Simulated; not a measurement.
# SrO: a single-point run

Wanted: a converged single-point run for SrO, and a check of what comes out. The structure is shown as the input types it. The cell is built on a prototype (zincblende) and needn't be the phase found in nature.

Computed with an electronic-structure code (density functional or hybrid calculation with the settings of its input, plane waves (as first typed), unless a step's input says otherwise).

### 1 The system as given

The structure is cubic, space group F-43m (No. 216). The conventional cell has a = 5.585 Å, b = 5.585 Å, c = 5.585 Å, α = 90.00°, β = 90.00°, γ = 90.00°. Around Sr (site symmetry -43m) lie 4 O at 2.42 Å. O (site symmetry -43m) is surrounded by 4 Sr at 2.42 Å.

Coordinates:

```cif
data_structure
_symmetry_space_group_name_H-M 'F-43m'
_symmetry_Int_Tables_number 216
_cell_length_a 5.5846
_cell_length_b 5.5846
_cell_length_c 5.5846
_cell_angle_alpha 90.000
_cell_angle_beta 90.000
_cell_angle_gamma 90.000
_cell_volume 174.17
loop_
_atom_site_label
_atom_site_type_symbol
_atom_site_symmetry_multiplicity
_atom_site_Wyckoff_symbol
_atom_site_fract_x
_atom_site_fract_y
_atom_site_fract_z
_atom_site_occupancy
Sr1 Sr 4 a 0.00000 0.00000 0.00000 1
O1 O 4 d 0.25000 0.25000 0.75000 1
```

### 2 Input and run

Contents of input.yaml:

```yaml
crystal:
  lattice:
    - [0.0, 2.7922805108, 2.7922805108]
    - [2.7922805108, 0.0, 2.7922805108]
    - [2.7922805108, 2.7922805108, 0.0]
  atoms:
    - { symbol: Sr, position: [0.0, 0.0, 0.0] }
    - { symbol: O, position: [0.25, 0.25, 0.25] }
kpoints:
  mp_grid: { grid: [2, 4, 6] }
hamiltonian:
  xc: pbe
scf:
  occupations: { method: fixed }
  n_extra_bands: 4
output:
  forces: true
  stress: true
  eigenvalues: true
```

Run with:

```console
$ dft run input.yaml --threads 4 --pin off --max-ram 3686MiB --backend cpu --events-out ev --progress --plain --runs-dir out
```

What happens when this is run?

This run ends as converged, with warnings (symmetry narrowed by mesh). Its log warns: «crystal.symmetry: narrowed to the stabiliser of the k-point mesh — unitary ops 24 → 2; excluded 22 operations that carry a point of the 2×4×6 mesh (shift [0, 0 ...»

In the input, kpoints.mp_grid.grid is [2, 4, 6]. Unequal divisions along equivalent axes break the crystal's symmetry in the sampling.

The test: set kpoints.mp_grid.grid to [6, 6, 6].

Timing: the run behind this (2 atoms in its input) took 0.94 s of wall time on 4 threads (processor not recorded). The program was a development build.
